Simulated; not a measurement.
# ZrPt3: a trial structure relaxed, part 3 of 3

Where does ZrPt3 go from the start given, Ni3Sn (D0_19) type (P6_3/mmc, No. 194)?

DFT PBE, scalar-relativistic, plane waves, PAW. The steps go on from the part before.

## 4. The relaxation

Contents of input.yaml:

```yaml
crystal:
  lattice:
    - [5.7225643444, 0.0, 0.0]
    - [-2.8612821722, 4.955886097, 0.0]
    - [0.0, 0.0, 4.6760736406]
  atoms:
    - { symbol: Zr, position: [0.3333333333, 0.6666666667, 0.25] }
    - { symbol: Zr, position: [0.6666666667, 0.3333333333, 0.75] }
    - { symbol: Pt, position: [0.8357882942, 0.6715765884, 0.25] }
    - { symbol: Pt, position: [0.1642117058, 0.8357882942, 0.75] }
    - { symbol: Pt, position: [0.3284234116, 0.1642117058, 0.25] }
    - { symbol: Pt, position: [0.1642117058, 0.3284234116, 0.75] }
    - { symbol: Pt, position: [0.8357882942, 0.1642117058, 0.25] }
    - { symbol: Pt, position: [0.6715765884, 0.8357882942, 0.75] }
basis:
  ecutwfc: 420
kpoints:
  mp_grid: { grid: [12, 12, 8] }
hamiltonian:
  xc: pbe
scf:
  occupations: { method: gaussian, width: 0.1 }
output:
  forces: true
  stress: true
  eigenvalues: true
relax:
  adjacent_minimum: "off"
  f_tol: 0.01
  max_steps: 80
  cell: { stress_tol: 0.05 }
```

The run is started by

```sh
$ dft run input.yaml --threads 1 --pin off --max-ram 2560MiB --backend cpu --events-out ev --progress --plain --runs-dir out
```

What it wrote:

```text
Warning: RAYON_NUM_THREADS=1 ignored (pool sized by the plan → 1); use --threads N
Engine: dft, aarch64-unknown-linux-gnu
Pseudopotentials: kind: paw
Pseudopotential: Zr, paw, valence charge 12, recommended cutoff 420 eV (normal), Zr.paw
Pseudopotential: Pt, paw, valence charge 18, recommended cutoff 420 eV (normal), Pt.paw
Functional definition: PBE
  parameter kappa = 0.804
  parameter beta = 0.06672455060314922
  exchange = pbe_x(kappa = kappa, mu = beta*pi^2/3)
  correlation = pbe_c(beta = beta)
Crystal: 8 atoms, lattice volume = 132.615 Å³
Basis set: ecut = 420 eV, 2667 PW (Γ), exchange–correlation on 80×80×64 points (8 copies of the dense FFT grid, shifted against one another)
Bands: 80, of which v1, the nominal top of the filled ones, is band 66 counted from 1 (65 counted from 0)
Symmetry: 24 space group operations
Space group: P63/mmc (ITA 194), of the structure as read, at distance tolerance 5.1e-5 Å
k-points: 95 of 1152
Non-local potential: Zr, projectors of the file, l = 0: 3, l = 1: 2, l = 2: 2, l = 3: 2
Non-local potential: Pt, projectors of the file, l = 0: 3, l = 1: 2, l = 2: 2, l = 3: 1
PAW form: soft (Blöchl's): semilocal exchange-correlation on the pseudo side does not see the compensation charge
PAW one-centre angular grid: Zr, 590 points (default); XC on 64 Gauss nodes
PAW one-centre angular grid: Pt, 590 points (default); XC on 64 Gauss nodes
Initial density: superposition of atomic densities (neutral atoms: chi_scale 0, normalization atom), corrected by the library's trained network
Initial wavefunctions: pseudopotential atomic-orbital guess
Functional: x = pbe(κ = 0.804, μ = 0.2195149727645171), c = pbe(β = 0.06672455060314922)
SCF iter   1: F=—  HF=-83513.970118 eV  |F-HF|=—  |Δ(HF+E_count)|=         —  Δρ=6.07e-3  dr2=1.63e-2  ethr=1.77e-3  ⟨swp⟩=5.1  Hψ=23609  notcnv=0  defer=48
preconditioner: auto → Kerker (q_TF=auto, 2.726 Å⁻¹)  [metal: Δε(μ)=0.020 eV  Ē_g=10.071 eV  σ=0.100 eV  W_gap=0.11  n_scr=46 (ndim 8)  ℏωp=28.8 eV  f_vac=0.000  D(μ)=1.78/eV (n_scr^D=8)]
SCF iter   2: F=—  HF=-83513.977807 eV  |F-HF|=—  |Δ(HF+E_count)|=   7.69e-3  Δρ=3.43e-3  dr2=5.70e-3  ethr=1.23e-5  ⟨swp⟩=2.0  Hψ=10973  notcnv=0  defer=49
SCF iter   3: F=—  HF=-83513.979625 eV  |F-HF|=—  |Δ(HF+E_count)|=   1.82e-3  Δρ=3.80e-4  dr2=1.11e-4  ethr=4.32e-6  ⟨swp⟩=2.4  Hψ=11154  notcnv=0  defer=49
SCF iter   4: F=—  HF=-83513.979657 eV  |F-HF|=—  |Δ(HF+E_count)|=   3.19e-5  Δρ=7.66e-5  dr2=1.01e-5  ethr=8.43e-8  ⟨swp⟩=2.1  Hψ=10119  notcnv=0  defer=49
SCF iter   5: F=—  HF=-83513.979622 eV  |F-HF|=—  |Δ(HF+E_count)|=   3.46e-5  Δρ=2.40e-5  dr2=9.32e-7  ethr=7.67e-9  ⟨swp⟩=2.3  Hψ=9521  notcnv=0  defer=49
SCF iter   6: F=-83513.979622 eV  HF=-83513.979622 eV  |F-HF|=5.52e-9  |Δ(HF+E_count)|=   4.61e-8  Δρ=3.86e-6  dr2=1.79e-8  ethr=7.58e-11  ⟨swp⟩=7.5  Hψ=29749  notcnv=0
SCF 1 converged in 6 iterations: F = -83513.979622 eV  dr2 = 1.79e-8
relax step   1: F+E_penalty+E_count = -83513.97962197 eV  Δ(F+E_penalty+E_count) = +0.000e0 eV  max|allowed force component| = 1.317e-3 eV/Å  Δτ_max = 0.0000 Å  P = +0.175 GPa  Ω = 132.615 Å³  (6 SCF iters, dr2 threshold 1.00e-7 eV, accepted)
Crystal: 8 atoms, lattice volume = 133.026 Å³
Initial density: handed on by an earlier stage of this run
Initial wavefunctions: those handed on with the density
iter 1 solved again at ethr=1.10e-6 eV; its pass at ethr=3.10e-3 eV (dr2=1.46e-3 eV) is discarded
SCF iter   1: F=—  HF=-83513.979295 eV  |F-HF|=—  |Δ(HF+E_count)|=         —  Δρ=7.02e-4  dr2=1.56e-3  ethr=1.10e-6  ⟨swp⟩=2.3  Hψ=27604  notcnv=0
preconditioner: auto → Kerker (q_TF=auto, 2.725 Å⁻¹)  [metal: Δε(μ)=0.028 eV  Ē_g=10.058 eV  σ=0.100 eV  W_gap=0.15  n_scr=46 (ndim 8)  ℏωp=28.8 eV  f_vac=0.000  D(μ)=1.82/eV (n_scr^D=8)]
SCF iter   2: F=—  HF=-83513.979135 eV  |F-HF|=—  |Δ(HF+E_count)|=   1.60e-4  Δρ=3.84e-4  dr2=5.21e-4  ethr=1.10e-6  ⟨swp⟩=1.0  Hψ=7600  notcnv=0
SCF iter   3: F=—  HF=-83513.979051 eV  |F-HF|=—  |Δ(HF+E_count)|=   8.42e-5  Δρ=6.65e-5  dr2=1.73e-5  ethr=3.94e-7  ⟨swp⟩=1.3  Hψ=7649  notcnv=0
SCF iter   4: F=—  HF=-83513.979014 eV  |F-HF|=—  |Δ(HF+E_count)|=   3.63e-5  Δρ=1.83e-5  dr2=7.62e-7  ethr=1.31e-8  ⟨swp⟩=1.3  Hψ=7652  notcnv=0
iter 5 did not close the SCF: its close was put off for the readings that it lacked (scf_convergence_deferred on its scf_iter line)
SCF iter   5: F=-83513.979014 eV  HF=-83513.979014 eV  |F-HF|=1.62e-8  |Δ(HF+E_count)|=   1.13e-7  Δρ=4.47e-6  dr2=3.12e-8  ethr=5.77e-10  ⟨swp⟩=2.0  Hψ=10622  notcnv=0
SCF iter   6: F=-83513.979014 eV  HF=-83513.979014 eV  |F-HF|=1.12e-9  |Δ(HF+E_count)|=   2.46e-9  Δρ=1.20e-6  dr2=2.50e-9  ethr=2.36e-11  ⟨swp⟩=1.9  Hψ=23097  notcnv=0
SCF 2 converged in 6 iterations: F = -83513.979014 eV  dr2 = 2.50e-9
relax step   2: F+E_penalty+E_count = -83513.97901421 eV  Δ(F+E_penalty+E_count) = +6.078e-4 eV  max|allowed force component| = 8.898e-3 eV/Å  Δτ_max = 0.0006 Å  P = -0.498 GPa  Ω = 133.026 Å³  energy of the carried Pulay correction = -1.687e-4 eV  (6 SCF iters, dr2 threshold 1.28e-7 eV, rejected (line search))
Crystal: 8 atoms, lattice volume = 132.725 Å³
iter 1 solved again at ethr=6.27e-7 eV; its pass at ethr=3.10e-3 eV (dr2=8.28e-4 eV) is discarded
SCF iter   1: F=—  HF=-83513.979826 eV  |F-HF|=—  |Δ(HF+E_count)|=         —  Δρ=5.21e-4  dr2=8.66e-4  ethr=6.27e-7  ⟨swp⟩=2.7  Hψ=27598  notcnv=0
preconditioner: auto → Kerker (q_TF=auto, 2.726 Å⁻¹)  [metal: Δε(μ)=0.023 eV  Ē_g=10.066 eV  σ=0.100 eV  W_gap=0.13  n_scr=46 (ndim 8)  ℏωp=28.8 eV  f_vac=0.000  D(μ)=1.82/eV (n_scr^D=8)]
SCF iter   2: F=—  HF=-83513.979739 eV  |F-HF|=—  |Δ(HF+E_count)|=   8.71e-5  Δρ=2.86e-4  dr2=2.92e-4  ethr=6.27e-7  ⟨swp⟩=1.0  Hψ=7600  notcnv=0
SCF iter   3: F=—  HF=-83513.979689 eV  |F-HF|=—  |Δ(HF+E_count)|=   4.98e-5  Δρ=4.90e-5  dr2=9.24e-6  ethr=2.21e-7  ⟨swp⟩=1.3  Hψ=7652  notcnv=0
SCF iter   4: F=—  HF=-83513.979663 eV  |F-HF|=—  |Δ(HF+E_count)|=   2.59e-5  Δρ=1.30e-5  dr2=3.63e-7  ethr=7.00e-9  ⟨swp⟩=1.4  Hψ=7827  notcnv=0
SCF iter   5: F=—  HF=-83513.979663 eV  |F-HF|=—  |Δ(HF+E_count)|=   5.01e-8  Δρ=3.03e-6  dr2=1.44e-8  ethr=2.75e-10  ⟨swp⟩=2.0  Hψ=10581  notcnv=0
SCF iter   6: F=—  HF=-83513.979663 eV  |F-HF|=—  |Δ(HF+E_count)|=   1.09e-9  Δρ=7.98e-7  dr2=1.10e-9  ethr=1.09e-11  ⟨swp⟩=2.2  Hψ=12305  notcnv=0
SCF iter   7: F=-83513.979663 eV  HF=-83513.979663 eV  |F-HF|=0.00e0  |Δ(HF+E_count)|=  1.16e-10  Δρ=1.72e-7  dr2=5.30e-11  ethr=1.00e-12  ⟨swp⟩=3.0  Hψ=29646  notcnv=0
SCF 3 converged in 7 iterations: F = -83513.979663 eV  dr2 = 5.30e-11
relax step   3: F+E_penalty+E_count = -83513.97966294 eV  Δ(F+E_penalty+E_count) = -4.097e-5 eV  max|allowed force component| = 8.051e-4 eV/Å  Δτ_max = 0.0001 Å  P = -0.005 GPa  Ω = 132.725 Å³  energy of the carried Pulay correction = -4.495e-5 eV  (7 SCF iters, accepted)
Initial wavefunctions: pseudopotential atomic-orbital guess (no wavefunctions were taken with the density)
iter 1 solved again at ethr=3.58e-8 eV; its pass at ethr=3.10e-3 eV (dr2=4.72e-5 eV) is discarded
SCF iter   1: F=—  HF=-83513.979731 eV  |F-HF|=—  |Δ(HF+E_count)|=         —  Δρ=2.25e-6  dr2=1.21e-9  ethr=3.58e-8  ⟨swp⟩=3.1  Hψ=43892  notcnv=0
eigensolver tolerance schedule: the retry pair's looser diagonalisation over-reported the residual by 39047.76 of it (diagonalisation noise at 0.82 of the residual, at the tolerance the schedule requests for it); recorded, not acted on — ethr = c·dr2/N_el stays at c = 1.0e-1
preconditioner: auto → Kerker (q_TF=auto, 2.726 Å⁻¹)  [metal: Δε(μ)=0.024 eV  Ē_g=10.069 eV  σ=0.100 eV  W_gap=0.14  n_scr=46 (ndim 8)  ℏωp=28.8 eV  f_vac=0.000  D(μ)=1.82/eV (n_scr^D=8)]
SCF iter   2: F=—  HF=-83513.979704 eV  |F-HF|=—  |Δ(HF+E_count)|=   2.66e-5  Δρ=1.15e-6  dr2=3.08e-10  ethr=1.00e-12  ⟨swp⟩=3.0  Hψ=18065  notcnv=0
iter 3 did not close the SCF: its close was put off for the readings that it lacked (scf_convergence_deferred on its scf_iter line)
SCF iter   3: F=-83513.979704 eV  HF=-83513.979704 eV  |F-HF|=2.91e-11  |Δ(HF+E_count)|=  1.89e-10  Δρ=2.14e-7  dr2=1.37e-11  ethr=1.00e-12  ⟨swp⟩=1.0  Hψ=7600  notcnv=0
iter 4 did not close the SCF: its close was put off for the readings that it lacked (scf_convergence_deferred on its scf_iter line)
SCF iter   4: F=-83513.979704 eV  HF=-83513.979704 eV  |F-HF|=1.46e-11  |Δ(HF+E_count)|=  1.46e-11  Δρ=5.01e-8  dr2=2.01e-12  ethr=1.00e-12  ⟨swp⟩=1.0  Hψ=7600  notcnv=0
iter 5 did not close the SCF: its close was put off for the readings that it lacked (scf_convergence_deferred on its scf_iter line)
SCF iter   5: F=-83513.979704 eV  HF=-83513.979704 eV  |F-HF|=1.46e-11  |Δ(HF+E_count)|=  1.46e-11  Δρ=1.04e-8  dr2=2.13e-13  ethr=1.00e-12  ⟨swp⟩=1.0  Hψ=7600  notcnv=0
iter 6 did not close the SCF: its close was put off for the readings that it lacked (scf_convergence_deferred on its scf_iter line)
SCF iter   6: F=-83513.979704 eV  HF=-83513.979704 eV  |F-HF|=4.37e-11  |Δ(HF+E_count)|=  2.91e-11  Δρ=3.38e-9  dr2=9.48e-15  ethr=1.00e-12  ⟨swp⟩=1.0  Hψ=7600  notcnv=0
SCF iter   7: F=-83513.979704 eV  HF=-83513.979704 eV  |F-HF|=0.00e0  |Δ(HF+E_count)|=    0.00e0  Δρ=9.62e-10  dr2=6.49e-16  ethr=1.00e-12  ⟨swp⟩=1.0  Hψ=15584  notcnv=0
SCF 4 converged in 7 iterations: F = -83513.979704 eV  dr2 = 6.49e-16
relax step   4: F+E_penalty+E_count = -83513.97970403 eV  Δ(F+E_penalty+E_count) = -4.109e-5 eV  max|allowed force component| = 8.055e-4 eV/Å  Δτ_max = 0.0000 Å  P = -0.005 GPa  Ω = 132.725 Å³  stress off target by 1.66e-2 GPa  SCF on the basis re-selected at this cell (its energy is not comparable with the rows above)  (7 SCF iters)
basis re-selected at this cell: Δ(F+E_penalty+E_count) = -4.109e-5 eV, ΔP = -0.000 GPa vs the last step (what re-selecting the basis moved, of the pressure what is left beyond the Pulay correction that the steps carried, after the strain that the cell walked since its last selection, with what the two solves' SCF thresholds leave and, on support functions, any second-order correction that the steps lacked; it is no measure of the basis error at this ecutwfc). This SCF's stress stands 1.66e-2 GPa from its target on what of the cell is left free (relax.cell.stress_tol is 5.00e-2 GPa) and its largest allowed force component is 8.05e-4 eV/Å (relax.f_tol is 1.00e-2 eV/Å): within both
SCF converged after 7 iterations
Free energy (F): -83513.979704 eV
Harris-Foulkes:  -83513.979704 eV  (|F-HF|=0.00e0)
Internal energy: -83513.970610 eV  (E = F + TS)
E sigma→0 (E₀):  -83513.975157 eV
Entropy (-TS):   -0.009094 eV (-1.137 meV/atom)
Fermi energy:    20.975280 eV
--- Per-component energies (eV) ---
  E_band       = -1077.269800
  E_kinetic    = 4497.074375
  E_local      = -10942.262385  (includes V_loc(G=0)·N_el)
  E_nonlocal   = 1350.469660
  E_hartree    = 4057.842472
  E_xc         = -1900.012314
  E_vxc        = -2206.765327  (∫ρ·V_xc dr)
  E_paw        = -62630.507978  (= ΣΔE_a)
  E_vpaw       = -1891.472370  (= ΣTr[D̂ρ^β])
  E_aug_tail   = 0.001304  (compensation charges beyond the density's cutoff)
  E_ewald      = -17946.575745
  E_smearing   = -0.009094  (= −TS)
  E_closure    = 0.000000  (closes the sum)
  Σ components = -83513.979704   (vs F -83513.979704, Δ=0.00e0)
--- Forces (eV/Å), atoms counted from 1 ---
  atom   1  Zr    -0.00000000     0.00000000     0.00000000
  atom   2  Zr     0.00000000    -0.00000000    -0.00000000
  atom   3  Pt    -0.00000000    -0.00080547     0.00000000
  atom   4  Pt     0.00069755    -0.00040273    -0.00000000
  atom   5  Pt     0.00069755     0.00040273    -0.00000000
  atom   6  Pt     0.00000000     0.00080547    -0.00000000
  atom   7  Pt    -0.00069755     0.00040273     0.00000000
  atom   8  Pt    -0.00069755    -0.00040273     0.00000000
  max |Σ_I F_I| component: 2.44e-17 eV/Å
--- Stress (GPa, compression-positive) ---
        0.000168      -0.000000       0.000000
       -0.000000       0.000168      -0.000000
        0.000000      -0.000000      -0.016619
  P = ⅓ Tr σ = -0.0054 GPa (-0.054 kbar)
--- Band table (eV; the first three rows and the last of 95) ---
  k-point 0: bands = ["-77.4999", "-77.4855", "-77.4855", "-77.4850", "-77.4781", "-77.4781", "-31.8602", "-31.8300", "-31.8099", "-31.8070", "-31.8070", "-31.7870", "-31.7870", "-31.7446", "-31.7446", "-31.7266", "-31.6459", "-31.6277", "-31.6277", "-31.6049", "-31.6049", "-31.6047", "-31.6047", "-31.5911", "-28.2786", "-28.2723", "-6.3650", "-6.3650", "-6.3260", "-6.3260", "-6.2943", "-6.2544", "11.8726", "14.3842", "14.8676", "14.8676", "14.9115", "14.9115", "14.9845", "15.3688", "15.5523", "15.5925", "15.5925", "17.1506", "17.4259", "17.4259", "17.4909", "17.7213", "17.7213", "18.0089", "18.2118", "18.2118", "18.3134", "18.3134", "18.5410", "18.5410", "18.7137", "18.7137", "19.0305", "19.0305", "19.5566", "19.8866", "20.5756", "20.7169", "20.8423", "21.0529", "22.3746", "22.3746", "22.6117", "22.6117", "23.1340", "23.1340", "24.0545", "24.0545", "25.4251", "25.4251", "25.9808", "25.9808", "26.1706", "26.2442"]
  k-point 1: bands = ["-77.4993", "-77.4855", "-77.4852", "-77.4852", "-77.4784", "-77.4784", "-31.8592", "-31.8355", "-31.8166", "-31.8166", "-31.7975", "-31.7926", "-31.7926", "-31.7294", "-31.7294", "-31.7235", "-31.6490", "-31.6277", "-31.6277", "-31.6052", "-31.6052", "-31.6043", "-31.6043", "-31.5995", "-28.2779", "-28.2722", "-6.3629", "-6.3629", "-6.3268", "-6.3268", "-6.2944", "-6.2578", "12.0227", "14.3674", "14.6576", "14.6576", "14.9594", "14.9594", "15.0321", "15.1092", "15.9066", "15.9066", "15.9082", "17.0035", "17.0035", "17.1441", "17.2486", "17.7526", "17.7526", "17.9288", "18.2195", "18.2195", "18.2587", "18.2587", "18.2627", "18.2627", "19.1263", "19.1263", "19.4892", "19.4892", "19.6959", "20.0253", "20.4676", "20.6322", "20.7560", "20.8334", "22.3167", "22.3167", "22.6199", "22.6199", "23.1207", "23.1207", "23.7418", "23.7418", "25.2338", "25.2338", "25.8879", "25.9675", "25.9675", "26.3403"]
  k-point 2: bands = ["-77.4977", "-77.4871", "-77.4844", "-77.4844", "-77.4792", "-77.4792", "-31.8567", "-31.8417", "-31.8303", "-31.8303", "-31.8062", "-31.8062", "-31.7714", "-31.7148", "-31.7001", "-31.7001", "-31.6578", "-31.6288", "-31.6288", "-31.6233", "-31.6058", "-31.6058", "-31.6043", "-31.6043", "-28.2764", "-28.2721", "-6.3573", "-6.3573", "-6.3295", "-6.3295", "-6.2941", "-6.2667", "12.4490", "14.2894", "14.4529", "14.4529", "14.9696", "15.0583", "15.0583", "15.1477", "16.2489", "16.2708", "16.2708", "16.3002", "16.3002", "16.5406", "17.5374", "17.7835", "17.8448", "17.8448", "18.0743", "18.0743", "18.3448", "18.3448", "18.4759", "18.4759", "18.9268", "19.3042", "19.3042", "19.9613", "20.3238", "20.3238", "20.6421", "20.6614", "20.8080", "20.9156", "22.1132", "22.1132", "22.6462", "22.6462", "23.0613", "23.0613", "23.0816", "23.0816", "24.8285", "24.8285", "25.1523", "25.8113", "25.8113", "25.9847"]
  k-point 94: bands = ["-77.4883", "-77.4883", "-77.4859", "-77.4859", "-77.4818", "-77.4818", "-31.8241", "-31.8241", "-31.8060", "-31.8060", "-31.7850", "-31.7850", "-31.7190", "-31.7190", "-31.6965", "-31.6965", "-31.6673", "-31.6673", "-31.6594", "-31.6594", "-31.6361", "-31.6361", "-31.6208", "-31.6208", "-28.2676", "-28.2676", "-6.3712", "-6.3712", "-6.3620", "-6.3620", "-6.2771", "-6.2771", "14.9595", "14.9595", "15.1955", "15.1955", "15.6887", "15.6887", "16.0978", "16.0978", "16.4506", "16.4506", "16.6091", "16.6091", "16.7023", "16.7023", "16.9860", "16.9860", "17.2075", "17.2075", "17.3769", "17.3769", "17.7217", "17.7217", "17.8182", "17.8182", "18.5346", "18.5346", "19.0053", "19.0053", "19.2848", "19.2848", "19.3006", "19.3006", "20.2842", "20.2842", "20.8739", "20.8739", "22.3416", "22.3416", "22.9473", "22.9473", "23.6720", "23.6720", "24.0142", "24.0142", "24.1668", "24.1668", "28.1102", "28.1102"]
--- Relaxed structure (3 steps of the walk, 2 accepted, 1 SCFs on fresh bases) ---
  F+E_penalty+E_count = -83513.97970403 eV   max|allowed force component| = 8.055e-4 eV/Å   (the final SCF, on the basis selected at the relaxed cell)
  cell:  # Å, volume = 132.7247 Å³
    - [5.725264570142831, 0.0, 0.0]
    - [-2.8626322850714154, 4.958224561130686, 0.0]
    - [0.0, 0.0, 4.675520132534979]
  atoms:
    - { symbol: Zr, position: [0.3333333333333333, 0.6666666666666667, 0.25] }
    - { symbol: Zr, position: [0.6666666666666666, 0.3333333333333333, 0.75] }
    - { symbol: Pt, position: [0.8358021056193843, 0.6716042112387688, 0.25] }
    - { symbol: Pt, position: [0.16419789438061555, 0.8358021056193844, 0.75] }
    - { symbol: Pt, position: [0.3283957887612311, 0.16419789438061552, 0.25] }
    - { symbol: Pt, position: [0.16419789438061552, 0.32839578876123104, 0.75] }
    - { symbol: Pt, position: [0.8358021056193843, 0.16419789438061552, 0.25] }
    - { symbol: Pt, position: [0.6716042112387689, 0.8358021056193844, 0.75] }
```

Run time: 4 min. Hardware: 1 thread of Arm Neoverse V1, shared host; peak memory 0.89 GiB.

The steps of the relaxation:

| step | E - E(step 1) (eV/cell) | largest force component (eV/Å) | pressure (GPa) | volume (Å³) |
| --- | --- | --- | --- | --- |
| 1 | 0.0000 | 0.0013 | 0.18 | 132.62 |
| 2 | 0.0006 | 0.0089 | -0.50 | 133.03 |
| 3 | 0.0000 | 0.0008 | -0.01 | 132.72 |
| 4 | -0.0001 | 0.0008 | -0.01 | 132.72 |

Step 1 is the start. Step 4 repeats the geometry before it on a plane-wave basis chosen anew for that cell, so its energy need not be comparable with the rows above. Step 2 was tried and not accepted.

|  | before | after | change |
| --- | --- | --- | --- |
| a (Å) | 5.723 | 5.725 | 0.0 % |
| b (Å) | 5.723 | 5.725 | 0.0 % |
| c (Å) | 4.676 | 4.676 | 0.0 % |
| volume (Å³/atom) | 16.58 | 16.59 | +0.1 % |
| shortest distance (Å) | 2.819 | 2.820 | 0.0 % |
| space group (0.01 Å) | P6_3/mmc | P6_3/mmc | same |

Forces and stress were held to the start's 24 operations: a distortion of lower symmetry was not tested.

## 5. Results

This closing draws on all 3 parts. Changes of volume or cell count from the first structure of part 1.

Formation energies count from the elements, computed with the same settings in runs not shown here.

| quantity | value |
| --- | --- |
| cell | a = 5.725 Å, b = 5.725 Å, c = 4.676 Å, α = 90.00°, β = 90.00°, γ = 120.00° |
| space group | P6_3/mmc (No. 194) |
| volume | 16.59 Å³/atom |
| gap on the mesh | none (metal) |
| formation energy from the elements | -1.025 eV/atom |

What this shows: The space group stayed P6_3/mmc, and from the first guess the volume went from 16.45 to 16.59 Å³/atom. With -1.02 eV/atom it lies under the elements, which doesn't yet make it stable against other compounds of them. Spin-orbit coupling is left out for Pt.
